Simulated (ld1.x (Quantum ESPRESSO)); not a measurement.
# Pseudopotential generation for hafnium: TM, PBE

Aim: build the potential from the settings below, then test how well it stands in for the atom: other configurations, scattering, ghost states and the plane-wave cutoff that it needs.

Program: ld1.x (Quantum ESPRESSO) 7.5. Reference atom: PBE, scalar-relativistic, spherical and spin-unpolarised. All values are calculated.

## (1) Starting point

Typed settings, in words:

```
element                 : hafnium (Hf, Z = 72)
type                    : norm-conserving Troullier–Martins (Kleinman–Bylander form)
frozen core             : [Xe] 4f14
valence charge          : 4
reference configuration : 5d2 6s2 6p0
partial waves           : 6s (bound): rc 2.40 bohr; 6p (bound, empty): rc 3.55 bohr; 5d (bound): rc 1.95 bohr
local potential         : the d channel
core correction         : Bessel-smoothed model core inside 0.95 bohr
```

The nodes and maxima of the atom's own shells, from an earlier all-electron run, set the scale for the radii.

All-electron outer shells of the reference configuration (PBE, scalar-relativistic, ld1.x):

```
shell  level (eV)  outermost node (bohr)  outermost maximum (bohr)
   5p      -35.57                   0.60                      1.16
   4f      -16.83                      –                      0.45
   6s       -5.11                   1.37                      2.89
   5d       -2.69                   0.67                      1.69
   6p       -1.40                   1.66                      4.05
```

## (2) Generation

The input, Hf.in:

```
 &input
   title='Hf', zed=72., rel=1, dft='PBE', iswitch=3,
   config='[Xe] 4f14 5d2 6s2 6p0',
   nld=3, rlderiv=3.85, eminld=-2.0, emaxld=5.0, deld=0.02
 /
 &inputp
   pseudotype=2, tm=.true., lloc=2,
   nlcc=.true., new_core_ps=.true., rcore=0.95,
   file_pseudopw='Hf.UPF', file_wfcaegen='ae.wfc', file_wfcncgen='nc.wfc', file_beta='beta', file_chi='chi'
 /
3
6S  1  0   2.00   0.00  2.40  2.40  0.0
6P  2  1   0.00   0.00  3.55  3.55  0.0
5D  3  2   2.00   0.00  1.95  1.95  0.0
 &test
   configts(1)='5d2 6s2 6p0'
 /
```

The run is started by

```sh
ld1.x < Hf.in > Hf.out
```

The output, Hf.out (without the banner and most projector matrices):

```text
     Program LD1 v.7.5
     --------------------------- All-electron run ----------------------------

     Hf
     scalar relativistic calculation

     atomic number is 72.00
     dft =PBE   lsd =0 sic =0 latt =0  beta=0.20 tr2=1.0E-14
     Exchange-correlation= PBE
                           (   1   4   3   4   0   0   0)
     mesh =1271 r(mesh) =  99.31870 a.u. xmin = -7.00 dx = 0.01250
     1 Ry =  13.60569312 eV, c = 137.03599908

     n l     nl                  e(Ry)          e(Ha)          e(eV)
     1 0     1S 1( 2.00)     -4798.6110     -2399.3055    -65288.4286
     2 0     2S 1( 2.00)      -820.6457      -410.3228    -11165.4529
     2 1     2P 1( 6.00)      -720.5158      -360.2579     -9803.1172
     3 0     3S 1( 2.00)      -186.9869       -93.4935     -2544.0869
     3 1     3P 1( 6.00)      -157.0786       -78.5393     -2137.1631
     4 0     4S 1( 2.00)       -37.6716       -18.8358      -512.5485
     4 1     4P 1( 6.00)       -27.8617       -13.9309      -379.0778
     3 2     3D 1(10.00)      -121.7032       -60.8516     -1655.8558
     5 0     5S 1( 2.00)        -4.9256        -2.4628       -67.0155
     5 1     5P 1( 6.00)        -2.6146        -1.3073       -35.5735
     4 2     4D 1(10.00)       -15.1900        -7.5950      -206.6705
     4 3     4F 1(14.00)        -1.2373        -0.6187       -16.8347
     5 2     5D 1( 2.00)        -0.1976        -0.0988        -2.6887
     6 0     6S 1( 2.00)        -0.3754        -0.1877        -5.1082
     6 1     6P 1( 0.00)        -0.1026        -0.0513        -1.3962

     final scf error:  9.5E-15 reached in  28 iterations

     Etot =  -30156.442974 Ry,  -15078.221487 Ha, -410299.308785 eV

     Ekin =   33046.727666 Ry,   16523.363833 Ha,  449623.635342 eV
     Encl =  -74400.522534 Ry,  -37200.261267 Ha,-1012270.677782 eV
     Eh   =   11812.508265 Ry,    5906.254132 Ha,  160717.362466 eV
     Exc  =    -615.156371 Ry,    -307.578186 Ha,   -8369.628810 eV

     normalization and overlap integrals

     s(1S/1S) =  1.000000  <r> =   0.0190  <r2> =    0.0005  r(max) =   0.0120
     s(2S/2S) =  1.000000  <r> =   0.0804  <r2> =    0.0076  r(max) =   0.0679
     s(2P/2P) =  1.000000  <r> =   0.0717  <r2> =    0.0063  r(max) =   0.0556
     s(3S/3S) =  1.000000  <r> =   0.2086  <r2> =    0.0498  r(max) =   0.1917
     s(3P/3P) =  1.000000  <r> =   0.2085  <r2> =    0.0504  r(max) =   0.1893
     s(4S/4S) =  1.000000  <r> =   0.4682  <r2> =    0.2475  r(max) =   0.4375
     s(4P/4P) =  1.000000  <r> =   0.4976  <r2> =    0.2818  r(max) =   0.4599
     s(3D/3D) =  1.000000  <r> =   0.1890  <r2> =    0.0419  r(max) =   0.1550
     s(5S/5S) =  1.000000  <r> =   1.1348  <r2> =    1.4495  r(max) =   1.0109
     s(5P/5P) =  1.000000  <r> =   1.3423  <r2> =    2.0507  r(max) =   1.1599
     s(4D/4D) =  1.000000  <r> =   0.5352  <r2> =    0.3323  r(max) =   0.4716
     s(4F/4F) =  1.000000  <r> =   0.6773  <r2> =    0.5953  r(max) =   0.4542
     s(5D/5D) =  1.000000  <r> =   2.5139  <r2> =    7.9530  r(max) =   1.6876
     s(6S/6S) =  1.000000  <r> =   3.4500  <r2> =   13.5887  r(max) =   2.8888
     s(6P/6P) =  1.000000  <r> =   5.1293  <r2> =   30.7367  r(max) =   4.0484

     ------------------------ End of All-electron run ------------------------

     --------------------- Generating NC pseudopotential ---------------------

      Generating local pot.: lloc=2, matching radius rcloc =   1.9500

      Computing core charge for nlcc:

       r > 0.96 : true rho core
      Core charge pseudized with two Bessel functions
      Integrated core pseudo-charge :  27.95

      Wfc   6S  rcut= 2.395  Using Troullier-Martins method

      Wfc   6P  rcut= 3.573  Using Troullier-Martins method

     ------------------- End of pseudopotential generation -------------------

     [... the all-electron block is printed once more ...]


     Computing logarithmic derivative in   3.82708
     Computing logarithmic derivative in   3.82708
     Computing the partial wave expansion
     R is outside the sphere for l=    0 j= 0.00
     R is outside the sphere for l=    1 j= 0.00
       no projector for channel:   2

     ---------------------- Testing the pseudopotential ----------------------

     Hf
     scalar relativistic calculation

     atomic number is 72.00   valence charge is  4.00
     dft =PBE   lsd =0 sic =0 latt =0  beta=0.20 tr2=1.0E-14
     mesh =1271 r(mesh) =  99.31870 xmin = -7.00 dx = 0.01250

     n l     nl             e AE (Ry)        e PS (Ry)    De AE-PS (Ry)
     3 2     5D   1( 2.00)       -0.19761       -0.19761       -0.00000
     1 0     6S   1( 2.00)       -0.37544       -0.37544       -0.00000
     2 1     6P   1( 0.00)       -0.10262       -0.10262       -0.00000

     eps = 1.3E-16  iter =  6

     Etot =  -30156.442974 Ry,  -15078.221487 Ha, -410299.308785 eV
     Etotps =   -74.523936 Ry,     -37.261968 Ha,   -1013.949804 eV

     Ekin =       5.013284 Ry,       2.506642 Ha,      68.209209 eV
     Encl =     -13.706520 Ry,      -6.853260 Ha,    -186.486708 eV
     Ehrt =       4.858144 Ry,       2.429072 Ha,      66.098411 eV
     Ecxc =     -71.451302 Ry,     -35.725651 Ha,    -972.144487 eV
     (Ecc =     -68.799140 Ry,     -34.399570 Ha,    -936.059989 eV)
     Epseu=       0.762458 Ry,       0.381229 Ha,      10.373769 eV

     ---------------------- End of pseudopotential test ----------------------
```

It took 1.9 s on 1 thread of Neoverse-V1, shared host. This counts the later configuration tests of the new file too.

Partial waves on a coarse radial grid (AE all-electron, PS pseudo):

| r (bohr) | 6s AE | 6s PS | 6p AE | 6p PS |
| --- | --- | --- | --- | --- |
| 0.178 | -0.1046 | 0.0221 | -0.0649 | 0.0014 |
| 0.355 | 0.1707 | 0.0444 | 0.1056 | 0.0056 |
| 0.533 | 0.0114 | 0.0676 | 0.0421 | 0.0128 |
| 0.710 | -0.2084 | 0.0920 | -0.0942 | 0.0230 |
| 0.888 | -0.2814 | 0.1186 | -0.1767 | 0.0365 |
| 1.065 | -0.2260 | 0.1487 | -0.1919 | 0.0534 |
| 1.243 | -0.1015 | 0.1847 | -0.1589 | 0.0741 |
| 1.420 | 0.0444 | 0.2286 | -0.0988 | 0.0985 |
| 1.598 | 0.1859 | 0.2831 | -0.0261 | 0.1271 |
| 1.775 | 0.3083 | 0.3475 | 0.0489 | 0.1592 |
| 1.953 | 0.4082 | 0.4183 | 0.1213 | 0.1948 |
| 2.130 | 0.4845 | 0.4856 | 0.1874 | 0.2327 |
| 2.308 | 0.5400 | 0.5400 | 0.2468 | 0.2720 |
| 2.485 | 0.5770 | 0.5770 | 0.2984 | 0.3109 |
| 2.662 | 0.5986 | 0.5986 | 0.3425 | 0.3478 |
| 2.840 | 0.6076 | 0.6076 | 0.3798 | 0.3816 |
| 3.018 | 0.6063 | 0.6063 | 0.4102 | 0.4107 |
| 3.195 | 0.5967 | 0.5967 | 0.4343 | 0.4344 |
| 3.373 | 0.5805 | 0.5805 | 0.4527 | 0.4527 |
| 3.550 | 0.5596 | 0.5596 | 0.4658 | 0.4658 |
| 3.728 | 0.5350 | 0.5350 | 0.4744 | 0.4744 |
| 3.905 | 0.5081 | 0.5081 | 0.4789 | 0.4789 |
| 4.083 | 0.4796 | 0.4796 | 0.4799 | 0.4799 |
| 4.260 | 0.4506 | 0.4506 | 0.4779 | 0.4779 |
| 4.438 | 0.4212 | 0.4212 | 0.4733 | 0.4733 |
| 4.615 | 0.3925 | 0.3925 | 0.4667 | 0.4667 |

## (3) Transferability test

The input, Hf.test.in:

```
 &input
   title='Hf', zed=72., rel=1, dft='PBE', iswitch=2,
   config='[Xe] 4f14 5d2 6s2 6p0'
 /
 &test
   file_pseudo='Hf.UPF', nconf=8,
   configts(1)='5d2 6s2 6p0',
   configts(2)='5d2 6s1 6p0',
   configts(3)='5d2 6s0 6p0',
   configts(4)='5d1 6s0 6p0',
   configts(5)='5d2 6s0 6p2',
   configts(6)='5d2.5 6s1.5 6p0',
   configts(7)='5d3 6s0 6p0',
   configts(8)='5d2 6s1.5 6p0'
 /
```

The run is started by

```sh
ld1.x < Hf.test.in > Hf.test.out
```

Hf.test.out, the pseudopotential blocks, each with the warnings that came before it:

```text
     ---------------------- Testing the pseudopotential ----------------------

     Hf
     scalar relativistic calculation

     atomic number is 72.00   valence charge is  4.00
     dft =PBE   lsd =0 sic =0 latt =0  beta=0.20 tr2=1.0E-14
     mesh =1271 r(mesh) =  99.31870 xmin = -7.00 dx = 0.01250

     n l     nl             e AE (Ry)        e PS (Ry)    De AE-PS (Ry)
     3 2     5D   1( 2.00)       -0.19761       -0.19761       -0.00000
     1 0     6S   1( 2.00)       -0.37544       -0.37544       -0.00000
     2 1     6P   1( 0.00)       -0.10262       -0.10262       -0.00000

     eps = 7.8E-17  iter =  6

     Etot =  -30156.442974 Ry,  -15078.221487 Ha, -410299.308785 eV
     Etotps =   -74.523936 Ry,     -37.261968 Ha,   -1013.949805 eV

     Ekin =       5.013284 Ry,       2.506642 Ha,      68.209210 eV
     Encl =     -13.706520 Ry,      -6.853260 Ha,    -186.486709 eV
     Ehrt =       4.858144 Ry,       2.429072 Ha,      66.098412 eV
     Ecxc =     -71.451302 Ry,     -35.725651 Ha,    -972.144487 eV
     (Ecc =     -68.799140 Ry,     -34.399570 Ha,    -936.059989 eV)
     Epseu=       0.762458 Ry,       0.381229 Ha,      10.373769 eV

     ---------------------- End of pseudopotential test ----------------------

     Warning: n=2, l=1 expected 0 nodes, found 1
     ---------------------- Testing the pseudopotential ----------------------

     Hf
     [...]
     n l     nl             e AE (Ry)        e PS (Ry)    De AE-PS (Ry)
     3 2     5D   1( 2.00)       -0.67663       -0.67606       -0.00057
     1 0     6S   1( 1.00)       -0.80664       -0.80764        0.00100
     2 1     6P   1( 0.00)       -0.46737       -0.56463        0.09726  !

     eps = 7.2E-17  iter =  7

     Etot =  -30155.856735 Ry,  -15077.928367 Ha, -410291.332597 eV
     Etotps =   -73.937044 Ry,     -36.968522 Ha,   -1005.964733 eV
     dEtot_ae =       0.586239 Ry
     dEtot_ps =       0.586892 Ry,   Delta E=      -0.000653 Ry

     [...]
     ---------------------- End of pseudopotential test ----------------------

     ---------------------- Testing the pseudopotential ----------------------

     Hf
     [...]
     n l     nl             e AE (Ry)        e PS (Ry)    De AE-PS (Ry)
     3 2     5D   1( 2.00)       -1.22774       -1.22956        0.00182
     1 0     6S   1( 0.00)       -1.28626       -1.29007        0.00380
     2 1     6P   1( 0.00)       -0.88327       -0.88327        0.00000

     eps = 2.8E-15  iter =  7

     Etot =  -30154.814546 Ry,  -15077.407273 Ha, -410277.152887 eV
     Etotps =   -72.892325 Ry,     -36.446163 Ha,    -991.750608 eV
     dEtot_ae =       1.628428 Ry
     dEtot_ps =       1.631611 Ry,   Delta E=      -0.003182 Ry

     [...]
     ---------------------- End of pseudopotential test ----------------------

     ---------------------- Testing the pseudopotential ----------------------

     Hf
     [...]
     n l     nl             e AE (Ry)        e PS (Ry)    De AE-PS (Ry)
     3 2     5D   1( 1.00)       -1.99375       -2.02699        0.03325  !
     1 0     6S   1( 0.00)       -1.90796       -1.92185        0.01388  !
     2 1     6P   1( 0.00)       -1.41859       -1.41859        0.00000

     eps = 7.6E-15  iter =  6

     Etot =  -30153.212710 Ry,  -15076.606355 Ha, -410255.358809 eV
     Etotps =   -71.274949 Ry,     -35.637474 Ha,    -969.745077 eV
     dEtot_ae =       3.230264 Ry
     dEtot_ps =       3.248988 Ry,   Delta E=      -0.018724 Ry

     [...]
     ---------------------- End of pseudopotential test ----------------------

     BEWARE! Errors in PS-KS equations
     Warning: n=1, l=0 expected 0 nodes, found 1
     Warning: n=3, l=2 expected 0 nodes, found 1
     ---------------------- Testing the pseudopotential ----------------------

     Hf
     [...]
     n l     nl             e AE (Ry)        e PS (Ry)    De AE-PS (Ry)
     3 2     5D   1( 2.00)       -0.36405       -1.22956        0.86551  !
     1 0     6S   1( 0.00)       -0.49686       -0.49686        0.00000
     2 1     6P   1( 2.00)       -0.19323       -0.19323        0.00000

     eps = 4.7E-15  iter = 21

     Etot =  -30155.865133 Ry,  -15077.932567 Ha, -410291.446864 eV
     Etotps =   -73.278787 Ry,     -36.639394 Ha,    -997.008691 eV
     dEtot_ae =       0.577841 Ry
     dEtot_ps =       1.245149 Ry,   Delta E=      -0.667308 Ry

     [...]
     ---------------------- End of pseudopotential test ----------------------

     ---------------------- Testing the pseudopotential ----------------------

     Hf
     [...]
     n l     nl             e AE (Ry)        e PS (Ry)    De AE-PS (Ry)
     3 2     5D   1( 2.50)       -0.16888       -0.16719       -0.00168
     1 0     6S   1( 1.50)       -0.36016       -0.36139        0.00123
     2 1     6P   1( 0.00)       -0.09728       -0.09858        0.00130

     eps = 2.0E-15  iter = 10

     Etot =  -30156.350724 Ry,  -15078.175362 Ha, -410298.053655 eV
     Etotps =   -74.430761 Ry,     -37.215381 Ha,   -1012.682098 eV
     dEtot_ae =       0.092250 Ry
     dEtot_ps =       0.093175 Ry,   Delta E=      -0.000924 Ry

     [...]
     ---------------------- End of pseudopotential test ----------------------

     ---------------------- Testing the pseudopotential ----------------------

     Hf
     [...]
     n l     nl             e AE (Ry)        e PS (Ry)    De AE-PS (Ry)
     3 2     5D   1( 3.00)       -0.58497       -0.57993       -0.00504  !
     1 0     6S   1( 0.00)       -0.75012       -0.75363        0.00351
     2 1     6P   1( 0.00)       -0.43199       -0.43684        0.00485

     eps = 8.2E-15  iter = 10

     Etot =  -30155.708766 Ry,  -15077.854383 Ha, -410289.319378 eV
     Etotps =   -73.783245 Ry,     -36.891623 Ha,   -1003.872191 eV
     dEtot_ae =       0.734208 Ry
     dEtot_ps =       0.740691 Ry,   Delta E=      -0.006483 Ry

     [...]
     ---------------------- End of pseudopotential test ----------------------

     ---------------------- Testing the pseudopotential ----------------------

     Hf
     [...]
     n l     nl             e AE (Ry)        e PS (Ry)    De AE-PS (Ry)
     3 2     5D   1( 2.00)       -0.42688       -0.42640       -0.00048
     1 0     6S   1( 1.50)       -0.58420       -0.58459        0.00039
     2 1     6P   1( 0.00)       -0.27724       -0.27724        0.00000

     eps = 3.1E-16  iter =  7

     Etot =  -30156.203808 Ry,  -15078.101904 Ha, -410296.054760 eV
     Etotps =   -74.284579 Ry,     -37.142289 Ha,   -1010.693184 eV
     dEtot_ae =       0.239166 Ry
     dEtot_ps =       0.239357 Ry,   Delta E=      -0.000191 Ry

     [...]
     ---------------------- End of pseudopotential test ----------------------
```

1 test gave no usable energy difference (5d2 6s0 6p2).

The tests as a table, with energies relative to 5d2 6s2 6p0. A star marks tests that logged a warning.

```csv
valence configuration,charge,ΔE all-electron (eV),error AE − PS (meV)
5d2 6s1 6p0 *,+1,7.976,-8.9
5d2 6s0 6p0,+2,22.156,-43
5d1 6s0 6p0,+3,43.950,-255
5d2.5 6s1.5 6p0,0,1.255,-13
5d3 6s0 6p0,+1,9.989,-88
5d2 6s1.5 6p0,+0.5,3.254,-2.6
```

## (4) Logarithmic derivatives

Taken from the files of the generation run. The phase is arctan(r·u′/u) with u = r·R, unwrapped, with energies in Ry. A pole is an energy at which the radial function vanishes at the test radius. The pseudo phase is shifted by a multiple of π to meet the all-electron one at the reference energy. Levels narrower than the energy grid can be missing from the poles. The last column is the largest difference on the grid between −1 and +1 Ry.

| channel | radius (bohr) | reference (Ry) | poles AE | poles PS | window around the reference with phases within 0.05 rad (Ry) | largest difference near zero (rad) |
| --- | --- | --- | --- | --- | --- | --- |
| s | 3.83 | -0.38 | 0.24, 4.09 | 0.23, 3.43 | below 1.4 | 0.008 |
| p | 3.83 | -0.10 | 1.06 | -0.39, 1.09, 4.74 | -0.3 to 2.5 | 3.131 |
| d | 3.83 | -0.20 | -0.02, 2.62 | -0.02, 2.61 | below 4.3 | 0.005 |

Phases (rad) along the scan:

| E (Ry) | p AE | p PS | d AE | d PS |
| --- | --- | --- | --- | --- |
| -2.00 | 1.370 | 4.507 | 1.382 | 1.382 |
| -1.52 | 1.331 | 4.468 | 1.352 | 1.352 |
| -1.04 | 1.263 | 4.397 | 1.297 | 1.297 |
| -0.56 | 1.090 | 4.208 | 1.127 | 1.127 |
| -0.08 | 0.107 | 0.107 | -1.478 | -1.478 |
| 0.40 | -1.291 | -1.280 | -1.860 | -1.860 |
| 0.88 | -1.527 | -1.519 | -2.410 | -2.414 |
| 1.36 | -1.631 | -1.625 | -4.156 | -4.162 |
| 1.84 | -1.726 | -1.721 | -4.546 | -4.548 |
| 2.32 | -1.893 | -1.904 | -4.666 | -4.668 |
| 2.80 | -2.693 | -3.053 | -4.736 | -4.738 |
| 3.28 | -4.277 | -4.398 | -4.799 | -4.803 |
| 3.76 | -4.537 | -4.588 | -4.886 | -4.895 |
| 4.24 | -4.626 | -4.663 | -5.103 | -5.148 |
| 4.72 | -4.676 | -4.711 | -6.633 | -6.891 |

## (5) Cutoff and ghost test in a Bessel basis

This step uses the generator's waves and projectors in a separate script. Basis: spherical Bessel functions vanishing at 20 bohr, q² up to the cutoff; potential fixed at the reference.

All-electron valence levels (Ry): 6s -0.3754, 6p -0.1026, 5d -0.1976. The lowest levels of each channel (Ry) by cutoff; the last column sums, over occupied levels, occupation times the distance from the level at 400 Ry. A positive value is a state of the box, at any cutoff.

| cutoff (Ry) | s #1 | s #2 | p #1 | p #2 | d #1 | f #1 | Σ f·Δε (mRy) |
| --- | --- | --- | --- | --- | --- | --- | --- |
| 8 | -1.6331 | -0.3678 | -0.1026 | 0.0454 | -0.0685 | 0.1026 | 273.7 |
| 12 | -2.4095 | -0.3740 | -0.1026 | -0.0784 | -0.1404 | 0.1026 | 117.1 |
| 18 | -2.6294 | -0.3748 | -0.3497 | -0.1026 | -0.1870 | 0.1026 | 22.6 |
| 21 | -2.6376 | -0.3749 | -0.3808 | -0.1026 | -0.1933 | 0.1026 | 9.6 |
| 30 | -2.6387 | -0.3753 | -0.4006 | -0.1026 | -0.1974 | 0.1026 | 0.6 |
| 40 | -2.6388 | -0.3754 | -0.4008 | -0.1026 | -0.1976 | 0.1026 | 0.2 |
| 400 | -2.6391 | -0.3754 | -0.4011 | -0.1026 | -0.1976 | 0.1026 | 0.0 |

The sum stays within 10 mRy from 21 Ry and within 1 mRy from 30 Ry. The sum leaves out empty levels, which can need more. Ghost test: ghost states, bound below the all-electron valence or empty levels of the same l: s at -35.9 eV, p at -5.5 eV.

## (6) Outcome

| quantity | value |
| --- | --- |
| cutoffs for 10 and 1 mRy, occupied levels | 21 Ry and 30 Ry |
| bound ghosts | s at -35.91 eV, p at -5.46 eV |
| largest test error (AE − PS) | -255 meV, for 5d1 6s0 6p0 (1 test unsolved) |
| largest phase difference near zero energy, channels read | 3.131 rad |

**Reading.** A bound ghost (s, p) makes it unfit for use: electrons can fall into a state that the atom doesn't have. The worst unpolarised test, 5d1 6s0 6p0, is off by 255 meV on 43.9 eV; by total energies transferability rates as poor. Of the tests 1 gave no usable energy difference, which is a warning in itself. The potential is soft on the atom at that tolerance: the looser tolerance needs 21 Ry. The slowest level is 5d: taken alone it needs 30 Ry to come within 1 mRy, against 15 Ry for 6s. Near zero energy the largest phase difference among the channels read is 3.13 rad, in the p channel. A step near π is an extra or missing state, not a misfit of shape. The pseudo curves have a pole with no partner nearby in the atom's: p at -0.39 Ry.
